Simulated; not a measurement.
# CuPdC4N4: one candidate of a structure search, part 2 of 2

Where does this trial cell of CuPdC4N4 go when cell and atoms are let free?

DFT PBE, scalar-relativistic, plane waves, PAW. The steps go on from the part before.

## Step 4: Relaxation on the finer mesh

The end of the coarse run is made exact in the group found at a tolerance of 0.06 Å and reduced to its primitive cell.

Contents of input.yaml:

```yaml
crystal:
  lattice:
    - [5.9344625325, 0.0, 0.0]
    - [0.0, 5.9344625325, 0.0]
    - [0.0, 0.0, 5.9344625325]
  atoms:
    - { symbol: Cu, position: [0.5, 0.5, 0.5], spin: 0.49 }
    - { symbol: Pd, position: [0.0, 0.0, 0.0], spin: 0.95 }
    - { symbol: C, position: [0.1978033609, 0.1978033609, 0.1978033609] }
    - { symbol: C, position: [0.1978033609, 0.8021966391, 0.8021966391] }
    - { symbol: C, position: [0.8021966391, 0.1978033609, 0.8021966391] }
    - { symbol: C, position: [0.8021966391, 0.8021966391, 0.1978033609] }
    - { symbol: "N", position: [0.3117455933, 0.3117455933, 0.3117455933] }
    - { symbol: "N", position: [0.3117455933, 0.6882544067, 0.6882544067] }
    - { symbol: "N", position: [0.6882544067, 0.3117455933, 0.6882544067] }
    - { symbol: "N", position: [0.6882544067, 0.6882544067, 0.3117455933] }
basis:
  ecutwfc: 420
kpoints:
  mp_grid: { grid: [6, 6, 6] }
hamiltonian:
  xc: pbe
scf:
  occupations: { method: gaussian, width: 0.01 }
output:
  forces: true
  stress: true
  eigenvalues: true
  populations: true
magnetization:
  spin_polarized: true
relax:
  adjacent_minimum: "off"
  f_tol: 0.01
  max_steps: 80
  cell: { stress_tol: 0.05 }
```

Command:

```sh
$ dft run input.yaml --threads 1 --pin off --max-ram 2560MiB --backend cpu --events-out ev --progress --plain --runs-dir out
```

The log of the run:

```text
Warning: RAYON_NUM_THREADS=1 ignored (pool sized by the plan → 1); use --threads N
Engine: dft, aarch64-unknown-linux-gnu
Pseudopotentials: kind: paw
Pseudopotential: Cu, paw, valence charge 19, recommended cutoff 420 eV (normal), Cu.paw
Pseudopotential: Pd, paw, valence charge 18, recommended cutoff 420 eV (normal), Pd.paw
Pseudopotential: C, paw, valence charge 4, recommended cutoff 420 eV (normal), C.paw
Pseudopotential: N, paw, valence charge 5, recommended cutoff 420 eV (normal), N.paw
Functional definition: PBE
  parameter kappa = 0.804
  parameter beta = 0.06672455060314922
  exchange = pbe_x(kappa = kappa, mu = beta*pi^2/3)
  correlation = pbe_c(beta = beta)
Crystal: 10 atoms, lattice volume = 208.999 Å³
Basis set: ecut = 420 eV, 4067 PW (Γ), exchange–correlation on 80×80×80 points (8 copies of the dense FFT grid, shifted against one another)
Bands: 48, of which v1, the nominal top of the filled ones, is band 37 counted from 1 (36 counted from 0)
Symmetry: 24 space group operations
Space group: P-43m (ITA 215), of the structure as read, at distance tolerance 5.9e-5 Å
Magnetic group: BNS 215.70 (UNI 1572), of the structure as read, at distance tolerance 5.9e-5 Å
k-points: 20 of 216 (time reversal used)
Non-local potential: Cu, projectors of the file, l = 0: 3, l = 1: 2, l = 2: 3, l = 3: 1
Non-local potential: Pd, projectors of the file, l = 0: 2, l = 1: 2, l = 2: 2, l = 3: 1
Non-local potential: C, projectors of the file, l = 0: 2, l = 1: 2, l = 2: 1
Non-local potential: N, projectors of the file, l = 0: 2, l = 1: 2, l = 2: 1
PAW form: soft (Blöchl's): semilocal exchange-correlation on the pseudo side does not see the compensation charge
PAW one-centre angular grid: Cu, 590 points (default); XC on 64 Gauss nodes
PAW one-centre angular grid: Pd, 590 points (default); XC on 64 Gauss nodes
PAW one-centre angular grid: C, 110 points (default); XC on 64 Gauss nodes
PAW one-centre angular grid: N, 110 points (default); XC on 64 Gauss nodes
Initial density: superposition of atomic densities (chi_scale 0.1, normalization cell, long waves kept (reshape's long-wave potential 0.04 eV rms))
Starting moments: Σ|m| = 1.44 μB on 2 of 10 sites
Initial wavefunctions: pseudopotential atomic-orbital guess
Functional: x = pbe(κ = 0.804, μ = 0.2195149727645171), c = pbe(β = 0.06672455060314922)
SCF iter   1: F=—  HF=-16138.746694 eV  |F-HF|=—  |Δ(HF+E_count)|=         —  Δρ=8.31e-2 (↑5.63e-2 ↓8.31e-2)  dr2=5.30e1  dr2_m=1.08e0  M=3.000 μB ∫|m|=3.004 μB  β_m=0.30  ethr=3.10e-3  ⟨swp⟩=7.1  Hψ=7963  notcnv=0
preconditioner: auto → Resta (q_TF=auto, 2.290 Å⁻¹)  ε∞=4.0  [insulator: Δε(μ)=0.124 eV  Ē_g=11.112 eV  σ=0.010 eV  W_gap=1.00  n_scr=32 (ndim 8)  ℏωp=19.4 eV  f_vac=0.291  D(μ)=0.00/eV (n_scr^D=0)  ε∞_Penn≈4.0]
spin=Collinear: Resta preconditioning applied to the charge; magnetization (m = ρ↑ − ρ↓) channel mixes plain (no charge-response kernel on spin).
SCF iter   2: F=—  HF=-16135.080030 eV  |F-HF|=—  |Δ(HF+E_count)|=    3.67e0  Δρ=1.70e-1 (↑3.63e-2 ↓1.70e-1)  dr2=8.53e1  dr2_m=1.07e1  M=3.000 μB ∫|m|=3.006 μB  β_m=0.30  ethr=3.10e-3  ⟨swp⟩=4.0  Hψ=4589  notcnv=0  defer=178
SCF iter   3: F=—  HF=-16133.502006 eV  |F-HF|=—  |Δ(HF+E_count)|=    1.58e0  Δρ=7.78e-2 (↑2.51e-2 ↓7.78e-2)  dr2=1.62e1  dr2_m=2.39e0  M=3.000 μB ∫|m|=3.002 μB  β_m=0.30  ethr=3.10e-3  ⟨swp⟩=3.0  Hψ=4958  notcnv=0  defer=156
SCF iter   4: F=—  HF=-16131.153202 eV  |F-HF|=—  |Δ(HF+E_count)|=    2.35e0  Δρ=4.15e-2 (↑1.43e-2 ↓4.15e-2)  dr2=4.97e0  dr2_m=7.84e-1  M=3.000 μB ∫|m|=3.001 μB  β_m=0.30  ethr=3.10e-3  ⟨swp⟩=2.9  Hψ=4034  notcnv=0  defer=162
SCF iter   5: F=—  HF=-16131.049938 eV  |F-HF|=—  |Δ(HF+E_count)|=   1.03e-1  Δρ=9.30e-2 (↑1.11e-2 ↓9.30e-2)  dr2=2.37e1  dr2_m=3.37e0  M=3.000 μB ∫|m|=3.002 μB  β_m=0.30  ethr=3.10e-3  ⟨swp⟩=3.0  Hψ=3073  notcnv=0  defer=162
SCF iter   6: F=—  HF=-16130.932076 eV  |F-HF|=—  |Δ(HF+E_count)|=   1.18e-1  Δρ=4.66e-2 (↑5.25e-3 ↓4.66e-2)  dr2=4.73e0  dr2_m=1.21e0  M=3.000 μB ∫|m|=3.002 μB  β_m=0.30  ethr=3.10e-3  ⟨swp⟩=3.0  Hψ=3337  notcnv=0  defer=151
SCF iter   7: F=—  HF=-16130.693697 eV  |F-HF|=—  |Δ(HF+E_count)|=   2.38e-1  Δρ=2.65e-2 (↑2.05e-3 ↓2.65e-2)  dr2=1.69e0  dr2_m=3.54e-1  M=3.000 μB ∫|m|=3.001 μB  β_m=0.30  ethr=3.10e-3  ⟨swp⟩=2.0  Hψ=2468  notcnv=0  defer=153
SCF iter   8: F=—  HF=-16130.645716 eV  |F-HF|=—  |Δ(HF+E_count)|=   4.80e-2  Δρ=1.68e-2 (↑2.36e-3 ↓1.68e-2)  dr2=8.64e-1  dr2_m=1.15e-1  M=3.000 μB ∫|m|=3.002 μB  β_m=0.30  ethr=2.32e-3  ⟨swp⟩=1.0  Hψ=1758  notcnv=0  defer=155
Mixer restart at iter 8: flushing history
spin-set hold released at iteration 8 (site moments contracting): the magnetisation degrees of freedom join the quasi-Newton model from the next iteration; the mixer history was flushed
SCF iter   9: F=—  HF=-16130.998348 eV  |F-HF|=—  |Δ(HF+E_count)|=   3.53e-1  Δρ=8.80e-2 (↑6.49e-3 ↓8.80e-2)  dr2=2.11e1  dr2_m=3.23e0  M=3.000 μB ∫|m|=3.003 μB  β_m=0.16  ethr=1.18e-3  ⟨swp⟩=3.0  Hψ=2702  notcnv=0  defer=156  recentre
SCF iter  10: F=—  HF=-16130.616371 eV  |F-HF|=—  |Δ(HF+E_count)|=   3.82e-1  Δρ=9.84e-3 (↑1.50e-3 ↓9.84e-3)  dr2=2.85e-1  dr2_m=4.49e-2  M=3.000 μB ∫|m|=3.002 μB  β_m=0.03  ethr=1.18e-3  ⟨swp⟩=2.1  Hψ=2598  notcnv=0  defer=151
SCF iter  11: F=—  HF=-16130.606599 eV  |F-HF|=—  |Δ(HF+E_count)|=   9.77e-3  Δρ=5.16e-3 (↑1.37e-3 ↓5.16e-3)  dr2=7.81e-2  dr2_m=1.52e-2  M=3.000 μB ∫|m|=3.002 μB  β_m=0.08  ethr=3.90e-4  ⟨swp⟩=1.0  Hψ=1977  notcnv=0  defer=151
SCF iter  12: F=—  HF=-16130.607372 eV  |F-HF|=—  |Δ(HF+E_count)|=   7.73e-4  Δρ=5.23e-3 (↑1.34e-3 ↓5.23e-3)  dr2=6.68e-2  dr2_m=1.08e-2  M=3.000 μB ∫|m|=3.002 μB  β_m=0.10  ethr=1.07e-4  ⟨swp⟩=2.0  Hψ=2087  notcnv=0  defer=151
SCF iter  13: F=—  HF=-16130.607081 eV  |F-HF|=—  |Δ(HF+E_count)|=   2.91e-4  Δρ=4.58e-3 (↑8.38e-4 ↓4.58e-3)  dr2=5.08e-2  dr2_m=8.87e-3  M=3.000 μB ∫|m|=3.002 μB  β_m=0.60  ethr=9.14e-5  ⟨swp⟩=1.4  Hψ=1947  notcnv=0  defer=151
SCF iter  14: F=—  HF=-16130.610289 eV  |F-HF|=—  |Δ(HF+E_count)|=   3.21e-3  Δρ=6.78e-3 (↑4.36e-4 ↓6.78e-3)  dr2=1.22e-1  dr2_m=1.99e-2  M=3.000 μB ∫|m|=3.002 μB  β_m=0.80  ethr=6.96e-5  ⟨swp⟩=1.6  Hψ=1802  notcnv=0  defer=151  recentre
SCF iter  15: F=—  HF=-16130.608980 eV  |F-HF|=—  |Δ(HF+E_count)|=   1.31e-3  Δρ=5.41e-3 (↑3.26e-4 ↓5.41e-3)  dr2=7.31e-2  dr2_m=1.30e-2  M=3.000 μB ∫|m|=3.002 μB  β_m=0.54  ethr=6.96e-5  ⟨swp⟩=1.0  Hψ=1807  notcnv=0  defer=151
SCF iter  16: F=—  HF=-16130.606699 eV  |F-HF|=—  |Δ(HF+E_count)|=   2.28e-3  Δρ=2.50e-3 (↑6.33e-5 ↓2.50e-3)  dr2=1.58e-2  dr2_m=3.07e-3  M=3.000 μB ∫|m|=3.003 μB  β_m=0.52  ethr=6.96e-5  ⟨swp⟩=1.4  Hψ=1839  notcnv=0  defer=151
SCF iter  17: F=—  HF=-16130.606249 eV  |F-HF|=—  |Δ(HF+E_count)|=   4.50e-4  Δρ=1.12e-3 (↑9.01e-5 ↓1.12e-3)  dr2=2.81e-3  dr2_m=6.06e-4  M=3.000 μB ∫|m|=3.003 μB  β_m=0.52  ethr=2.16e-5  ⟨swp⟩=1.0  Hψ=1916  notcnv=0  defer=153
SCF iter  18: F=—  HF=-16130.606137 eV  |F-HF|=—  |Δ(HF+E_count)|=   1.12e-4  Δρ=2.33e-4 (↑5.46e-5 ↓2.33e-4)  dr2=1.86e-4  dr2_m=3.01e-5  M=3.000 μB ∫|m|=3.003 μB  β_m=0.47  ethr=3.85e-6  ⟨swp⟩=1.3  Hψ=1777  notcnv=0  defer=156
SCF iter  19: F=—  HF=-16130.606122 eV  |F-HF|=—  |Δ(HF+E_count)|=   1.57e-5  Δρ=1.33e-4 (↑1.90e-5 ↓1.33e-4)  dr2=4.00e-5  dr2_m=8.25e-6  M=3.000 μB ∫|m|=3.003 μB  β_m=0.53  ethr=2.55e-7  ⟨swp⟩=2.0  Hψ=2070  notcnv=0  defer=156
SCF iter  20: F=—  HF=-16130.606347 eV  |F-HF|=—  |Δ(HF+E_count)|=   2.25e-4  Δρ=5.46e-5 (↑5.79e-6 ↓5.46e-5)  dr2=7.41e-6  dr2_m=1.38e-6  M=3.000 μB ∫|m|=3.003 μB  β_m=0.77  ethr=5.48e-8  ⟨swp⟩=1.4  Hψ=1780  notcnv=0  defer=156
SCF iter  21: F=—  HF=-16130.606347 eV  |F-HF|=—  |Δ(HF+E_count)|=   1.32e-7  Δρ=4.69e-5 (↑5.91e-6 ↓4.69e-5)  dr2=5.92e-6  dr2_m=8.33e-7  M=3.000 μB ∫|m|=3.003 μB  β_m=0.65  ethr=1.01e-8  ⟨swp⟩=1.2  Hψ=1824  notcnv=0  defer=156
SCF iter  22: F=—  HF=-16130.606347 eV  |F-HF|=—  |Δ(HF+E_count)|=   2.47e-7  Δρ=1.15e-5 (↑1.56e-6 ↓1.15e-5)  dr2=3.99e-7  dr2_m=5.17e-8  M=3.000 μB ∫|m|=3.003 μB  β_m=0.60  ethr=8.11e-9  ⟨swp⟩=1.0  Hψ=1764  notcnv=0  defer=156
SCF iter  23: F=—  HF=-16130.606347 eV  |F-HF|=—  |Δ(HF+E_count)|=   1.56e-8  Δρ=3.88e-6 (↑5.90e-7 ↓3.88e-6)  dr2=4.56e-8  dr2_m=6.59e-9  M=3.000 μB ∫|m|=3.003 μB  β_m=0.80  ethr=1.37e-10  ⟨swp⟩=11.2  Hψ=8332  notcnv=0
SCF iter  24: F=-16130.606347 eV  HF=-16130.606347 eV  |F-HF|=9.13e-10  |Δ(HF+E_count)|=   1.29e-9  Δρ=7.34e-7 (↑1.54e-7 ↓7.34e-7)  dr2=9.71e-10  dr2_m=2.53e-10  M=3.000 μB ∫|m|=3.003 μB  ethr=6.25e-11  ⟨swp⟩=3.0  Hψ=4229  notcnv=0
SCF 1 converged in 24 iterations: F = -16130.606347 eV  dr2 = 9.71e-10
relax step   1: F+E_penalty+E_count = -16130.60634697 eV  Δ(F+E_penalty+E_count) = +0.000e0 eV  max|allowed force component| = 2.272e-2 eV/Å  Δτ_max = 0.0000 Å  P = +0.102 GPa  Ω = 208.999 Å³  (24 SCF iters, dr2 threshold 1.00e-7 eV, accepted)
[... 16 lines left out ...]
relax step   2: F+E_penalty+E_count = -16130.60603413 eV  Δ(F+E_penalty+E_count) = +3.128e-4 eV  max|allowed force component| = 1.008e-2 eV/Å  Δτ_max = 0.0007 Å  P = +0.052 GPa  Ω = 209.284 Å³  energy of the carried Pulay correction = -5.209e-4 eV  (8 SCF iters, dr2 threshold 3.23e-8 eV, accepted)
[... 14 lines left out ...]
relax step   3: F+E_penalty+E_count = -16130.60556623 eV  Δ(F+E_penalty+E_count) = +4.679e-4 eV  max|allowed force component| = 1.483e-4 eV/Å  Δτ_max = 0.0004 Å  P = +0.001 GPa  Ω = 209.579 Å³  energy of the carried Pulay correction = -1.058e-3 eV  (9 SCF iters, dr2 threshold 6.77e-9 eV, accepted)
[... 15 lines left out ...]
relax step   4: F+E_penalty+E_count = -16130.60667764 eV  Δ(F+E_penalty+E_count) = -1.111e-3 eV  max|allowed force component| = 1.022e-4 eV/Å  Δτ_max = 0.0000 Å  P = +0.008 GPa  Ω = 209.579 Å³  stress off target by 7.66e-3 GPa  SCF on the basis re-selected at this cell (its energy is not comparable with the rows above)  (10 SCF iters)
basis re-selected at this cell: Δ(F+E_penalty+E_count) = -1.111e-3 eV, ΔP = +0.007 GPa vs the last step (what re-selecting the basis moved, of the pressure what is left beyond the Pulay correction that the steps carried, after the strain that the cell walked since its last selection, with what the two solves' SCF thresholds leave and, on support functions, any second-order correction that the steps lacked; it is no measure of the basis error at this ecutwfc). This SCF's stress stands 7.66e-3 GPa from its target on what of the cell is left free (relax.cell.stress_tol is 5.00e-2 GPa) and its largest allowed force component is 1.02e-4 eV/Å (relax.f_tol is 1.00e-2 eV/Å): within both
SCF converged after 10 iterations
Magnetization: 3.0000 μB (38.0000 up, 35.0000 down)
Absolute magnetization: 3.0024 μB (∫|ρ↑−ρ↓|, with the PAW one-centre terms)
Spin contamination: 0.0028 ħ² per cell (⟨S²⟩ above its minimum at these occupations)
Per-site moments (μB) at R_I (Å): [(0.4675746407090372, 0.7990755645077623), (0.8872275655114006, 0.8398379119041298), (0.04974972782678714, 0.4830467993005194), (0.04974972782678704, 0.48304679930051914), (0.04974972782678706, 0.48304679930051914), (0.049749727826787125, 0.48304679930051914), (0.053650809709480836, 0.4830467993005194), (0.05365080970948073, 0.48304679930051914), (0.053650809709480725, 0.48304679930051914), (0.05365080970948079, 0.48304679930051914)]
Free energy (F): -16130.606678 eV
Harris-Foulkes:  -16130.606678 eV  (|F-HF|=0.00e0)
Internal energy: -16130.606678 eV  (E = F + TS)
E sigma→0 (E₀):  -16130.606678 eV
Fermi energy:    0.362462 eV
--- Per-component energies (eV) ---
  E_band       = -1387.724092
  E_kinetic    = 1653.328216
  E_local      = -13240.658572  (includes V_loc(G=0)·N_el)
  E_nonlocal   = 904.977693
  E_hartree    = 5505.987068
  E_xc         = -672.904468
  E_vxc        = -845.626725  (∫ρ·V_xc dr)
  E_paw        = -6312.347889  (= ΣΔE_a)
  E_vpaw       = -871.719924  (= ΣTr[D̂ρ^β])
  E_aug_tail   = 0.000932  (compensation charges beyond the density's cutoff)
  E_ewald      = -3968.989657
  E_smearing   = -0.000000  (= −TS)
  E_closure    = 0.000000  (closes the sum)
  Σ components = -16130.606678   (vs F -16130.606678, Δ=0.00e0)
--- Forces (eV/Å), atoms counted from 1 ---
  atom   1  Cu     0.00000000     0.00000000    -0.00000000
  atom   2  Pd    -0.00000000    -0.00000000     0.00000000
  atom   3  C     -0.00010216    -0.00010216    -0.00010216
  atom   4  C     -0.00010216     0.00010216     0.00010216
  atom   5  C      0.00010216    -0.00010216     0.00010216
  atom   6  C      0.00010216     0.00010216    -0.00010216
  atom   7  N      0.00008367     0.00008367     0.00008367
  atom   8  N      0.00008367    -0.00008367    -0.00008367
  atom   9  N     -0.00008367     0.00008367    -0.00008367
  atom  10  N     -0.00008367    -0.00008367     0.00008367
  max |Σ_I F_I| component: 1.39e-16 eV/Å
--- Stress (GPa, compression-positive) ---
        0.007659      -0.000000       0.000000
       -0.000000       0.007659       0.000000
        0.000000       0.000000       0.007659
  P = ⅓ Tr σ = 0.0077 GPa (0.077 kbar)
--- Band table (eV; the first three rows and the last of 40) ---
  k-point 0 ↑: bands = ["-111.5939", "-85.2686", "-68.9530", "-68.9530", "-68.9530", "-50.9545", "-50.9545", "-50.9545", "-16.6534", "-16.5279", "-16.5279", "-16.5279", "-7.2692", "-6.4813", "-6.4813", "-6.4813", "-5.1245", "-4.8087", "-4.8087", "-4.8087", "-3.8836", "-3.8836", "-2.8723", "-2.8723", "-2.8723", "-2.4327", "-2.4327", "-2.4327", "-2.3645", "-2.3645", "-0.8541", "-0.8541", "-0.4129", "-0.4129", "-0.4129", "-0.3583", "-0.3583", "-0.3583", "5.1897", "5.1897", "5.1897", "5.8146", "5.8146", "6.2804", "6.2804", "6.2804", "6.5418", "9.2865"]
[... 3 lines left out ...]
--- Relaxed structure (3 steps of the walk, 3 accepted, 1 SCFs on fresh bases) ---
  F+E_penalty+E_count = -16130.60667764 eV   max|allowed force component| = 1.022e-4 eV/Å   (the final SCF, on the basis selected at the relaxed cell)
  cell:  # Å, volume = 209.5791 Å³
    - [5.93994829765941, 3.3101920919155616e-35, -2.246918268451775e-34]
    - [1.7052504715928665e-35, 5.93994829765941, 2.1185229388259594e-33]
    - [2.8888949165808538e-34, 2.1185229388259594e-33, 5.93994829765941]
  atoms:
    - { symbol: Cu, position: [0.5, 0.5, 0.5] }
    - { symbol: Pd, position: [7.992947092764845e-22, 1.5985894185519739e-21, 9.13479667744078e-22] }
    - { symbol: C, position: [0.19789199673452157, 0.19789199673452157, 0.19789199673452157] }
    - { symbol: C, position: [0.19789199673452157, 0.8021080032654786, 0.8021080032654786] }
    - { symbol: C, position: [0.8021080032654786, 0.19789199673452157, 0.8021080032654786] }
    - { symbol: C, position: [0.8021080032654786, 0.8021080032654786, 0.19789199673452157] }
    - { symbol: N, position: [0.3117128832113772, 0.3117128832113772, 0.3117128832113772] }
    - { symbol: N, position: [0.3117128832113772, 0.688287116788623, 0.688287116788623] }
    - { symbol: N, position: [0.688287116788623, 0.3117128832113772, 0.688287116788623] }
    - { symbol: N, position: [0.688287116788623, 0.688287116788623, 0.3117128832113772] }
--- Löwdin populations: 10 sites ---
  site symbol       q [e]    m [muB]
     0     Cu     17.9049     0.4474
     1     Pd     16.5342     0.9882
     2      C      4.1845     0.2387
     3      C      4.1845     0.2387
     4      C      4.1845     0.2387
     5      C      4.1845     0.2387
     6      N      5.2778     0.1210
     7      N      5.2778     0.1210
     8      N      5.2778     0.1210
     9      N      5.2778     0.1210
  spilling = 0.009751 (of n_electrons = 73.000000)
```

It took 6.6 min on 1 thread of Arm Neoverse N1, shared host; peak memory 0.65 GiB.

The steps of the relaxation:

| step | E - E(step 1) (eV/cell) | largest force component (eV/Å) | pressure (GPa) | volume (Å³) |
| --- | --- | --- | --- | --- |
| 1 | 0.0000 | 0.0227 | 0.10 | 209.00 |
| 2 | 0.0003 | 0.0101 | 0.05 | 209.28 |
| 3 | 0.0008 | 0.0001 | 0.00 | 209.58 |
| 4 | -0.0003 | 0.0001 | 0.01 | 209.58 |

Step 1 is the start. Step 4 repeats the geometry before it on a plane-wave basis chosen anew for that cell, so its energy need not be comparable with the rows above.

|  | before | after | change |
| --- | --- | --- | --- |
| a (Å) | 5.934 | 5.940 | +0.1 % |
| b (Å) | 5.934 | 5.940 | +0.1 % |
| c (Å) | 5.934 | 5.940 | +0.1 % |
| volume (Å³/atom) | 20.90 | 20.96 | +0.3 % |
| shortest distance (Å) | 1.171 | 1.171 | 0.0 % |
| space group (0.01 Å) | P-43m | P-43m | same |

Forces and stress were held to the start's 24 operations: a distortion of lower symmetry was not tested.

Per atom:

```
atom  moment in the atom's sphere (μB)  Löwdin electrons
 Cu1                              0.47             17.90
 Pd2                              0.89             16.53
  C3                              0.05              4.18
  C4                              0.05              4.18
  C5                              0.05              4.18
  C6                              0.05              4.18
  N7                              0.05              5.28
  N8                              0.05              5.28
  N9                              0.05              5.28
 N10                              0.05              5.28
```

The Löwdin counts miss 0.71 of the 73 electrons, which the atomic orbitals do not span, so they are no charges.

## Step 5: A run with other settings

Contents of input.yaml:

```yaml
crystal:
  lattice:
    - [5.9399482977, 0.0, 0.0]
    - [0.0, 5.9399482977, 0.0]
    - [0.0, 0.0, 5.9399482977]
  atoms:
    - { symbol: Cu, position: [0.5, 0.5, 0.5], spin: 0.49 }
    - { symbol: Pd, position: [0.0, 0.0, 0.0], spin: 0.95 }
    - { symbol: C, position: [0.1978919967, 0.1978919967, 0.1978919967] }
    - { symbol: C, position: [0.1978919967, 0.8021080033, 0.8021080033] }
    - { symbol: C, position: [0.8021080033, 0.1978919967, 0.8021080033] }
    - { symbol: C, position: [0.8021080033, 0.8021080033, 0.1978919967] }
    - { symbol: "N", position: [0.3117128832, 0.3117128832, 0.3117128832] }
    - { symbol: "N", position: [0.3117128832, 0.6882871168, 0.6882871168] }
    - { symbol: "N", position: [0.6882871168, 0.3117128832, 0.6882871168] }
    - { symbol: "N", position: [0.6882871168, 0.6882871168, 0.3117128832] }
basis:
  ecutwfc: 420
kpoints:
  mp_grid: { grid: [6, 6, 6] }
hamiltonian:
  xc: pbe
  hubbard: { sites: [{ species: Cu, l: d, u_eff: -5.0 }] }
scf:
  occupations: { method: gaussian, width: 0.01 }
  max_iter: 100
output:
  forces: true
  eigenvalues: true
  stress: true
magnetization:
  spin_polarized: true
```

Command:

```sh
$ dft run input.yaml --threads 1 --pin off --max-ram 2560MiB --backend cpu --events-out ev --progress --plain --runs-dir out
```

The log of the run, cut to the lines that bear on the results:

```text
Warning: RAYON_NUM_THREADS=1 ignored (pool sized by the plan → 1); use --threads N
Cu: projections on atomic orbitals take those of the free atom [Ne] 3s2 3p6 3d10 4s1, of charge +0.00 (hamiltonian.pseudopotentials.projection_atoms); the dataset's partial waves leave at most 2.0e-6 of an orbital's norm unspanned inside its sphere
[...]
  atom   5  C      0.09612186    -0.09612186     0.09612186
  atom   6  C      0.09612186     0.09612186    -0.09612186
  atom   7  N      0.26832693     0.26832693     0.26832693
  atom   8  N      0.26832693    -0.26832693    -0.26832693
[...]
--- Stress (GPa, compression-positive) ---
       -0.388984      -0.000000      -0.000000
        0.000000      -0.388984      -0.000000
       -0.000000      -0.000000      -0.388984
  P = ⅓ Tr σ = -0.3890 GPa (-3.890 kbar)
--- Band table (eV; the first three rows and the last of 40) ---
[...]
Occupation matrices written to <dir>
```

Run time: 5.6 min. Hardware: 1 thread of Arm Neoverse N1, shared host; peak memory 0.82 GiB.

## Step 6: Can this result be trusted?

Convergence says nothing about whether the input makes sense.

The suspect setting: hamiltonian.hubbard.sites is [{species: Cu, l: d, u_eff: -5.0}]. A U of this value distorts the shell's occupations and the levels near the Fermi energy.

The way back: delete hamiltonian.hubbard.sites.

```
    run     ending                                          energy change  pressure (GPa)  gap (eV)  abs. moment (μB)  force (eV/Å)  cycles     time
 step 4  converged                                                      0             0.0      0.10              3.00          0.00       -  6.6 min
altered  converged  -155.8 meV/atom (U changed: no physical gain or loss)            -0.4      0.00              2.84          0.46      24  5.6 min
```

Changing the Hubbard U moves the energy by -155.8 meV/atom, and the pressure goes from 0.0 to -0.4 GPa, the gap on the mesh closes (it was 0.10 eV), the absolute moment goes from 3.00 to 2.84 μB and the largest force goes from 0.00 to 0.46 eV/Å. The U term adds an energy of its own, so the shift says nothing about which run is better.

## Step 7: Summary of results

This closing draws on all 2 parts. Changes of volume or cell count from the first structure of part 1.

| quantity | value |
| --- | --- |
| symmetry at the end (tolerance 0.02 Å) | space group P-43m (No. 215) |
| conventional cell | a = 5.940 Å, b = 5.940 Å, c = 5.940 Å, α = 90.00°, β = 90.00°, γ = 90.00° |
| volume | 20.96 Å³/atom |
| energy over the elements (uncorrected; H, N, O, F and Cl as molecules) | +0.72 eV/atom |
| gap on the mesh | 0.10 eV |
| total moment | 3.00 μB/cell |

In words: The space group P-43m (No. 215) is kept, and the volume per atom grows by 1.7 % from the first guess. With a positive formation energy it can't be a ground state. No finished test with a distortion of lower symmetry is shown, so the end may be a saddle point. Other magnetic orders were not searched.
